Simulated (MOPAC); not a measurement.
# CH3BBr2O (SMILES COB(Br)Br) at PM6-D3

Aim: the adiabatic ionisation energy of CH3BBr2O at PM6-D3, from 2 runs. 

The calculation is run with MOPAC 23.2.5.

2 further runs of the same task are left out: 2 set aside as unsound or not needed.

**1. The structure to begin with**

CH3BBr2O: 8 atoms, total charge 0, spin state singlet. SMILES: `COB(Br)Br`. All atoms were displaced at random from a relaxed shape. The run starts from this shape.

Bond lengths: C1–O2 1.415 Å, O2–B3 1.323 Å, B3–Br4 1.932 Å, B3–Br5 1.932 Å, C1–H6 1.106 Å, C1–H7 1.084 Å, C1–H8 1.084 Å. Angles: C1–O2–B3 126.8°, O2–B3–Br4 118.2°, O2–B3–Br5 123.5°, Br4–B3–Br5 118.3°, O2–C1–H6 107.0°, O2–C1–H7 108.0°, O2–C1–H8 112.3°, H6–C1–H7 107.5°, H6–C1–H8 111.1°, H7–C1–H8 110.7°.

**2. A geometry optimisation at PM6-D3**

Input file input.mop:

```
DISP SINGLET GRADIENTS CYCLES=300 PRECISE GNORM=0.05 PM6-D3 AUX(PRECISION=6) THREADS=1
CH3BBr2O

C     -0.943674    -0.524724    -0.466637
O      0.182854    -0.549974     0.388888
B      1.066424     0.418781     0.564271
Br     2.516861     0.117801     1.803903
Br     0.979102     2.119394    -0.349021
H     -0.864391    -1.405194    -1.130533
H     -1.830451    -0.654477     0.143490
H     -1.004133     0.392561    -1.040488
```

The run is started by

```bash
mopac input.mop
```

input.out:

```text
MOPAC v23.2.5
PM6-D3 CALCULATION RESULTS
[...]
 *  GNORM      - EXIT WHEN GRADIENT NORM DROPS BELOW 0.050
[...]
           Empirical Formula: C H3 O B Br2  =     8 atoms
      MOLECULAR POINT GROUP   :   Cs
[...]
 CYCLE:     1 TIME:   0.008 TIME LEFT:  2.00D  GRAD.:    41.654 HEAT: -111.9046
[...]
 CYCLE:    58 TIME:   0.004 TIME LEFT:  2.00D  GRAD.:     0.030 HEAT: -113.7212
[...]
     SCF FIELD WAS ACHIEVED
[...]
                              SUM =       -113.72123 KCAL/MOL = FINAL HEAT OF FORMATION
          TOTAL ENERGY            =       -969.34261 EV
          ELECTRONIC ENERGY       =      -2798.83251 EV
          CORE-CORE REPULSION     =       1829.48991 EV
          COSMO AREA              =        136.49 SQUARE ANGSTROMS
          COSMO VOLUME            =        127.31 CUBIC ANGSTROMS
          GRADIENT NORM           =          0.03045          =       0.01077 PER ATOM
          IONIZATION POTENTIAL    =         10.492054 EV
          HOMO LUMO ENERGIES (EV) =        -10.492 -1.712
          NO. OF FILLED LEVELS    =         15
          MOLECULAR WEIGHT        =        201.6521         POINT GROUP:  Cs
[...]
                             CARTESIAN COORDINATES
   1    C       -0.888126345    -0.513917642    -0.521957747
   2    O        0.243027369    -0.619898253     0.358443529
   3    B        1.081828209     0.422966346     0.566326378
   4   Br        2.535659474     0.095390479     1.773674572
   5   Br        0.880388880     2.153782188    -0.269530228
   6    H       -1.346182721    -1.512175441    -0.464717163
   7    H       -1.575374409     0.258451941    -0.154661742
   8    H       -0.547820348    -0.292450993    -1.541236484
           Empirical Formula: C H3 O B Br2  =     8 atoms
      MOLECULAR POINT GROUP   :   Cs
[...]
              NET ATOMIC CHARGES AND DIPOLE CONTRIBUTIONS
  ATOM NO.   TYPE          CHARGE      No. of ELECS.   s-Pop       p-Pop       d-Pop
    1          C          -0.167014        4.1670     1.10592     3.06109
    2          O          -0.362644        6.3626     1.75900     4.60365
    3          B           0.411628        2.5884     0.94522     1.64315
    4         Br          -0.144599        7.1446     1.97812     5.16189     0.00459
    5         Br          -0.204716        7.2047     1.97960     5.22020     0.00492
    6          H           0.165160        0.8348     0.83484
    7          H           0.151090        0.8489     0.84891
    8          H           0.151094        0.8489     0.84891
 DIPOLE           X         Y         Z       TOTAL
 POINT-CHG.    -2.807    -1.080    -1.652     3.432
 HYBRID         0.329     0.170     0.177     0.411
 SUM           -2.478    -0.910    -1.475     3.024
[...]
 * JOB ENDED NORMALLY *
[...]
```

Run time: 0.28 s. Hardware: 1 thread of Arm Neoverse V1, shared host.

The path in brief:

| step | energy from the first frame kept (eV) | largest force (eV/Å) |
| --- | --- | --- |
| 0 | 0.0000 | 1.0707 |
| 3 | -0.0334 | 0.7119 |
| 6 | -0.0431 | 0.0798 |
| 9 | -0.0448 | 0.0918 |
| 12 | -0.0459 | 0.0457 |
| 15 | -0.0461 | 0.0185 |
| 18 | -0.0462 | 0.0124 |
| 21 | -0.0462 | 0.0051 |
| 24 | -0.0463 | 0.0116 |
| 27 | -0.0481 | 0.0760 |
| 30 | -0.0506 | 0.1971 |
| 33 | -0.0546 | 0.1086 |
| 36 | -0.0631 | 0.1337 |
| 39 | -0.0700 | 0.0623 |
| 42 | -0.0749 | 0.1062 |
| 45 | -0.0772 | 0.1103 |
| 48 | -0.0780 | 0.0237 |
| 51 | -0.0784 | 0.0547 |
| 54 | -0.0788 | 0.0065 |
| 57 | -0.0788 | 0.0008 |

After the run. Bond lengths: C1–O2 1.437 Å, O2–B3 1.354 Å, B3–Br4 1.918 Å, B3–Br5 1.933 Å, C1–H6 1.100 Å, C1–H7 1.097 Å, C1–H8 1.097 Å. Angles: C1–O2–B3 121.6°, O2–B3–Br4 115.8°, O2–B3–Br5 124.0°, Br4–B3–Br5 120.3°, O2–C1–H6 103.2°, O2–C1–H7 109.9°, O2–C1–H8 109.9°, H6–C1–H7 111.1°, H6–C1–H8 111.1°, H7–C1–H8 111.3°.

**3. The doublet cation: a structure relaxation at PM6-D3**

Input file ch3bbr2o.mop:

```
DOUBLET UHF CYCLES=300 CHARGE=1 GNORM=0.05 DISP PM6-D3 AUX(PRECISION=6) THREADS=1
CH3BBr2O optimise

C     -0.888126 1    -0.513918 1    -0.521958 1
O      0.243027 1    -0.619898 1     0.358444 1
B      1.081828 1     0.422966 1     0.566326 1
Br     2.535659 1     0.095390 1     1.773675 1
Br     0.880389 1     2.153782 1    -0.269530 1
H     -1.346183 1    -1.512175 1    -0.464717 1
H     -1.575374 1     0.258452 1    -0.154662 1
H     -0.547820 1    -0.292451 1    -1.541236 1
```

The run is started by

```bash
mopac ch3bbr2o.mop
```

ch3bbr2o.out, cut to the lines that bear on the results:

```text
MOPAC v23.2.5
PM6-D3 CALCULATION RESULTS
[...]
 *  GNORM      - EXIT WHEN GRADIENT NORM DROPS BELOW 0.050
[...]
           Empirical Formula: C H3 O B Br2  =     8 atoms
      MOLECULAR POINT GROUP   :   Cs
[...]
 CYCLE:     1 TIME:   0.059 TIME LEFT:  2.00D  GRAD.:    62.117 HEAT:  121.5503
[...]
 CYCLE:    38 TIME:   0.004 TIME LEFT:  2.00D  GRAD.:     0.038 HEAT:  107.1206
[...]
     SCF FIELD WAS ACHIEVED
[...]
                              SUM =        107.12066 KCAL/MOL = FINAL HEAT OF FORMATION
          TOTAL ENERGY            =       -959.78752 EV
          ELECTRONIC ENERGY       =      -2775.07615 EV
          CORE-CORE REPULSION     =       1815.28863 EV
          COSMO AREA              =        136.33 SQUARE ANGSTROMS
          COSMO VOLUME            =        126.38 CUBIC ANGSTROMS
          GRADIENT NORM           =          0.03841          =       0.01358 PER ATOM
          IONIZATION POTENTIAL    =         15.778216 EV
          ALPHA SOMO LUMO (EV)    =        -15.778 -7.392
          BETA  SOMO LUMO (EV)    =        -15.937 -8.472
          NO. OF ALPHA ELECTRONS  =         15
          NO. OF BETA  ELECTRONS  =         14
          MOLECULAR WEIGHT        =        201.6521         POINT GROUP:  Cs
[...]
                             CARTESIAN COORDINATES
[...]
              NET ATOMIC CHARGES AND DIPOLE CONTRIBUTIONS
  ATOM NO.   TYPE          CHARGE      No. of ELECS.   s-Pop       p-Pop       d-Pop
    1          C          -0.137632        4.1376     1.12501     3.01262
    2          O          -0.326375        6.3264     1.70433     4.62205
    3          B           0.546859        2.4531     0.89503     1.55811
    4         Br           0.217778        6.7822     1.97606     4.79946     0.00670
    5         Br           0.153309        6.8467     1.97839     4.86175     0.00655
    6          H           0.203664        0.7963     0.79634
    7          H           0.169775        0.8302     0.83023
    8          H           0.172622        0.8274     0.82738
 DIPOLE           X         Y         Z       TOTAL
 POINT-CHG.    -3.924    -2.196    -2.052     4.943
 HYBRID         0.546     0.299     0.290     0.687
 SUM           -3.378    -1.898    -1.762     4.256
[...]
                    (S**2)  =    0.764593
[...]
 * JOB ENDED NORMALLY *
[...]
```

Wall time 0.28 s (1 thread of Arm Neoverse V1, shared host).

Steps, from the record of the run:

| step | energy from the first frame kept (eV) | largest force (eV/Å) |
| --- | --- | --- |
| 0 | 0.0000 | 2.0010 |
| 2 | -0.0879 | 1.5224 |
| 4 | -0.1961 | 1.3255 |
| 6 | -0.4797 | 0.9924 |
| 8 | -0.5588 | 0.4269 |
| 10 | -0.5934 | 0.2599 |
| 12 | -0.6023 | 0.1189 |
| 14 | -0.6062 | 0.0852 |
| 16 | -0.6109 | 0.1657 |
| 18 | -0.6193 | 0.1327 |
| 20 | -0.6248 | 0.0565 |
| 22 | -0.6254 | 0.0699 |
| 24 | -0.6257 | 0.0082 |
| 26 | -0.6257 | 0.0049 |
| 28 | -0.6257 | 0.0050 |
| 30 | -0.6257 | 0.0031 |
| 32 | -0.6257 | 0.0056 |
| 34 | -0.6257 | 0.0036 |
| 36 | -0.6257 | 0.0106 |
| 37 | -0.6257 | 0.0012 |

After the run. Bond lengths: C1–O2 1.449 Å, O2–B3 1.293 Å, B3–Br4 1.933 Å, B3–Br5 1.956 Å, C1–H6 1.108 Å, C1–H7 1.098 Å, C1–H8 1.099 Å. Angles: C1–O2–B3 129.6°, O2–B3–Br4 130.2°, O2–B3–Br5 138.5°, Br4–B3–Br5 91.4°, O2–C1–H6 102.6°, O2–C1–H7 109.4°, O2–C1–H8 108.8°, H6–C1–H7 111.3°, H6–C1–H8 111.2°, H7–C1–H8 113.1°.

**4. Summary of results**

At PM6-D3:

```
                                                               quantity            value
                                 run 1, PM6-D3: total energy at the end     -35.62268 Eh
                                           run 1, PM6-D3: dipole moment           3.02 D
                                             run 1, PM6-D3: HOMO energy        -10.49 eV
                                             run 1, PM6-D3: LUMO energy         -1.71 eV
                                           run 1, PM6-D3: HOMO–LUMO gap          8.78 eV
                                       run 1, PM6-D3: dispersion energy     -8.87 kJ/mol
                                       run 1, PM6-D3: heat of formation  -113.7 kcal/mol
                                doublet cation: total energy at the end     -35.27154 Eh
                             doublet cation: HOMO energy (over α and β)        -15.78 eV
                             doublet cation: LUMO energy (over α and β)         -8.47 eV
                                      doublet cation: dispersion energy     -6.79 kJ/mol
                                      doublet cation: heat of formation   107.1 kcal/mol
                                                   doublet cation: ⟨S²⟩            0.765
adiabatic ionisation energy (to the doublet cation, no zero-point term)         9.577 eV
```

What this shows: The adiabatic ionisation energy (to the doublet cation, no zero-point term) is 9.58 eV (924 kJ/mol). The optimisation (run 1, PM6-D3) took 57 steps and changed the energy by -0.079 eV. The optimisation (doublet cation) took 37 steps and changed the energy by -0.626 eV.
